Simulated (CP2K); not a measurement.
# PM6 run of C2H2BClO (SMILES ClBC1=CO1)

Aim: the energy change on altering one bond length of C2H2BClO at PM6, from 2 runs. 

The results are computed with CP2K 2026.2.

1 further run of the same task is left out (it didn't finish).

### Step 1. Starting point

C2H2BClO has 7 atoms, charge 0, and is taken as a singlet. As SMILES, `ClBC1=CO1`. The coordinates come from a GFN2-xTB relaxation. This is one conformer, not always the lowest.

Bond lengths: Cl1–B2 1.703 Å, B2–C3 1.481 Å, C3–C4 1.306 Å, C4–O5 1.317 Å, B2–H6 1.172 Å, C4–H7 1.067 Å. Angles: Cl1–B2–C3 121.4°, B2–C3–C4 173.1°, C3–C4–O5 76.4°, Cl1–B2–H6 120.7°, C3–B2–H6 117.9°, C3–C4–H7 151.8°, O5–C4–H7 131.8°. A long bond or contact: C3–O5 1.622 Å.

### Step 2. Energy and gradient at PM6

molecule.xyz reads:

```xyz
7

Cl    -2.079990     0.578100     1.405160
B     -0.615490    -0.244280     1.121860
C      0.152910    -0.042160    -0.127410
C      0.942820     0.047520    -1.163490
O     -0.054030     0.854530    -1.463460
H     -0.178030    -0.981660     1.920980
H      1.831810    -0.212040    -1.693640
```

molecule.inp reads:

```
&GLOBAL
 PROJECT molecule
 RUN_TYPE ENERGY_FORCE
 PRINT_LEVEL MEDIUM
&END GLOBAL

&FORCE_EVAL
 METHOD QS
 &DFT
  CHARGE 0
  MULTIPLICITY 1
  &QS
   METHOD PM6
   EPS_DEFAULT 1.0E-10
   &SE
    &COULOMB
     CUTOFF [angstrom] 50
     RC_RANGE [angstrom] 0
    &END COULOMB
    &EXCHANGE
     CUTOFF [angstrom] 50
     RC_RANGE [angstrom] 0
    &END EXCHANGE
   &END SE
  &END QS
  &POISSON
   PERIODIC NONE
   POISSON_SOLVER ANALYTIC
  &END POISSON
  &SCF
   SCF_GUESS ATOMIC
   EPS_SCF 1.0E-07
   MAX_SCF 150
   &DIAGONALIZATION
    ALGORITHM STANDARD
   &END DIAGONALIZATION
   &MIXING
    METHOD DIRECT_P_MIXING
    ALPHA 0.4
   &END MIXING
  &END SCF
  &PRINT
   &MOMENTS
    PERIODIC F
    REFERENCE COM
    MAX_MOMENT 1
   &END MOMENTS
   &MO ON
    ENERGIES T
    OCCUPATION_NUMBERS T
    NDIGITS 6
    &EACH
     QS_SCF 0
    &END EACH
    ADD_LAST NUMERIC
   &END MO
   &HIRSHFELD OFF
   &END HIRSHFELD
  &END PRINT
 &END DFT
 &SUBSYS
  &CELL
   ABC [angstrom] 15.9 13.8 15.6
   PERIODIC NONE
  &END CELL
  &TOPOLOGY
   COORD_FILE_NAME molecule.xyz
   COORD_FILE_FORMAT XYZ
   &CENTER_COORDINATES
   &END CENTER_COORDINATES
  &END TOPOLOGY
 &END SUBSYS
 ! extra output
 &PRINT
  &FORCES ON
  &END FORCES
 &END PRINT
&END FORCE_EVAL
```

Command:

```
OMP_NUM_THREADS=1 cp2k.psmp -i molecule.inp -o molecule.out
```

The program printed:

```text
CP2K| version string:                                       CP2K version 2026.2
[...]
 GLOBAL| Method name                                                        CP2K
[...]
 GLOBAL| Run type                                                   ENERGY_FORCE
[...]
                             - Atoms:                                          7
[...]
                             - Spherical basis functions:                     27
[...]
 Number of electrons:                                                         26
[...]
     1 P_Mix/Diag. 0.40E+00    0.0     0.68778226       -26.8132814360 -2.68E+01
[...]
    22 DIIS/Diag.  0.38E-07    0.0     0.00000009       -31.9903933892  4.26E-14
  *** SCF run converged in    22 steps ***
  Core-core repulsion energy [eV]:                           1537.97565230732494
  Core Hamiltonian energy [eV]:                             -1399.49925927672643
  Two-electron integral energy [eV]:                        -2017.95853453063705
  Electronic energy [eV]:                                   -2408.47852654204507
  Total energy [eV]:                                         -870.50287423472025
  Atomic reference energy [eV]:                               871.53440537394215
  Heat of formation [kcal/mol]:                                23.78767506081310
[...]
 SE_DIPOLE| Moment [Debye]         -2.61090945       1.51709704       0.26687555
 SE_DIPOLE| Derivative [a.u.]       0.00000000       0.00000000       0.00000000
 ENERGY| Total FORCE_EVAL ( QS ) energy [hartree]            -31.990393389161746
 FORCES| Atomic forces [hartree/bohr]
 FORCES|   Atom     x               y               z               |f|
 FORCES|      1 -1.65169617E-02  1.02935819E-02  7.99741787E-04   1.94783839E-02
 FORCES|      2  1.22149618E-02 -5.87493725E-03 -3.02765030E-03   1.38883709E-02
 FORCES|      3 -1.61815388E-02 -5.48359949E-03  2.78529977E-02   3.26757026E-02
 FORCES|      4  4.39680534E-02 -1.89680175E-02 -1.57657164E-02   5.04136214E-02
 FORCES|      5 -2.65934754E-02  2.64329282E-02 -1.65684699E-02   4.09930094E-02
 FORCES|      6  4.04260959E-03 -6.67317520E-03  6.52512905E-03   1.01710997E-02
 FORCES|      7 -9.33648830E-04  2.73219326E-04  1.83968056E-04   9.90047062E-04
 FORCES| Sum     1.29063427E-15  2.77555756E-17  7.21644966E-16
 FORCES| Total atomic force                                       1.47894511E-15
[...]
```

Wall time 0.42 s (1 thread of Arm Neoverse N1, shared host); peak memory 0.14 GiB.

### Step 3. The distorted shape, same level

molecule.xyz reads:

```xyz
7

Cl    -2.342475     1.020544     0.925671
B     -0.877975     0.198164     0.642371
C     -0.109575     0.400284    -0.606899
C      0.680335     0.489964    -1.642979
O     -0.316515     1.296974    -1.942949
H     -0.178030    -0.981660     1.920980
H      1.569325     0.230404    -2.173129
```

mol.inp reads:

```
&GLOBAL
   PROJECT_NAME mol
   RUN_TYPE ENERGY_FORCE
   PRINT_LEVEL MEDIUM
&END GLOBAL

&FORCE_EVAL
   METHOD QS
   &DFT
      &QS
         METHOD PM6
         EPS_DEFAULT 1.0E-10
         &SE
            &COULOMB
               CUTOFF [angstrom] 50
               RC_RANGE [angstrom] 0
            &END COULOMB
            &EXCHANGE
               CUTOFF [angstrom] 50
               RC_RANGE [angstrom] 0
            &END EXCHANGE
         &END SE
      &END QS
      &POISSON
         PERIODIC NONE
         POISSON_SOLVER ANALYTIC
      &END POISSON
      &SCF
         SCF_GUESS ATOMIC
         EPS_SCF 1.0E-07
         MAX_SCF 150
         &DIAGONALIZATION
            ALGORITHM STANDARD
         &END DIAGONALIZATION
         &MIXING
            METHOD DIRECT_P_MIXING
            ALPHA 0.4
         &END MIXING
      &END SCF
      &PRINT
         &MOMENTS
            PERIODIC F
            REFERENCE COM
            MAX_MOMENT 1
         &END MOMENTS
         &MO ON
            ENERGIES T
            OCCUPATION_NUMBERS T
            NDIGITS 6
            &EACH
               QS_SCF 0
            &END EACH
            ADD_LAST NUMERIC
         &END MO
         &HIRSHFELD OFF
         &END HIRSHFELD
      &END PRINT
   &END DFT
   &SUBSYS
      &CELL
         ABC 15.9 14.3 16.1
         PERIODIC NONE
      &END CELL
      &TOPOLOGY
         COORD_FILE_NAME molecule.xyz
         COORD_FILE_FORMAT XYZ
         &CENTER_COORDINATES
         &END CENTER_COORDINATES
      &END TOPOLOGY
   &END SUBSYS
   &PRINT
      &FORCES ON
      &END FORCES
   &END PRINT
&END FORCE_EVAL
```

Command:

```
OMP_NUM_THREADS=1 cp2k.psmp mol.inp > mol.out
```

The program printed:

```text
CP2K| version string:                                       CP2K version 2026.2
[...]
 GLOBAL| Method name                                                        CP2K
[...]
 GLOBAL| Run type                                                   ENERGY_FORCE
[...]
                             - Atoms:                                          7
[...]
                             - Spherical basis functions:                     27
[...]
 Number of electrons:                                                         26
[...]
     1 P_Mix/Diag. 0.40E+00    0.0     0.67036450       -26.9135108103 -2.69E+01
[...]
    20 DIIS/Diag.  0.37E-07    0.0     0.00000006       -31.8818632780 -8.53E-14
  *** SCF run converged in    20 steps ***
  Core-core repulsion energy [eV]:                           1514.56933134030237
  Core Hamiltonian energy [eV]:                             -1395.63143245602396
  Two-electron integral energy [eV]:                        -1972.97503720765212
  Electronic energy [eV]:                                   -2382.11895105984968
  Total energy [eV]:                                         -867.54961971954754
  Atomic reference energy [eV]:                               871.53440537394215
  Heat of formation [kcal/mol]:                                91.89134746356439
[...]
 SE_DIPOLE| Moment [Debye]         -2.74058403       1.89030881      -0.24489353
 SE_DIPOLE| Derivative [a.u.]       0.00000000       0.00000000       0.00000000
 ENERGY| Total FORCE_EVAL ( QS ) energy [hartree]            -31.881863277986881
 FORCES| Atomic forces [hartree/bohr]
 FORCES|   Atom     x               y               z               |f|
 FORCES|      1 -7.81153355E-03  2.51190391E-03  4.32002036E-03   9.27320298E-03
 FORCES|      2  4.45215193E-02 -6.33547438E-02  6.11396708E-02   9.86612821E-02
 FORCES|      3 -1.41708352E-02 -1.08701144E-02  3.50825179E-02   3.93669279E-02
 FORCES|      4  4.45299675E-02 -2.00788523E-02 -1.44342798E-02   5.09355156E-02
 FORCES|      5 -2.79468205E-02  2.79083956E-02 -1.76388157E-02   4.32554175E-02
 FORCES|      6 -3.79514991E-02  6.34989894E-02 -6.87190945E-02   1.00969064E-01
 FORCES|      7 -1.17079851E-03  3.84421616E-04  2.49980958E-04   1.25739398E-03
 FORCES| Sum     3.46944695E-16  3.33066907E-16 -1.05471187E-15
 FORCES| Total atomic force                                       1.15918994E-15
[...]
```

Run time: 0.42 s. Hardware: 1 thread of Arm Neoverse N1, shared host; peak memory 0.14 GiB.

### Step 4. Outcome

Level: PM6.

```
                                                         quantity          value
                                        first shape: total energy   -31.99039 Eh
                                       first shape: dipole moment         3.03 D
                                         first shape: HOMO energy       -9.41 eV
           first shape: heat of formation at this unrelaxed shape  23.8 kcal/mol
                            first shape: largest force on an atom     2.592 eV/Å
                                    distorted shape: total energy   -31.88186 Eh
                                   distorted shape: dipole moment         3.34 D
                                     distorted shape: HOMO energy       -9.30 eV
       distorted shape: heat of formation at this unrelaxed shape  91.9 kcal/mol
                        distorted shape: largest force on an atom     5.192 eV/Å
energy change with the B2–H6 bond stretched from 1.172 to 1.875 Å       2.953 eV
```

What this shows: With the B2–H6 bond stretched from 1.172 to 1.875 Å the energy rises by 2.95 eV (285 kJ/mol). The first shape isn't relaxed at this level, so the change isn't measured from a minimum. The largest force (first shape) is 2.59 eV/Å: the shape isn't a stationary point for this species at this level.
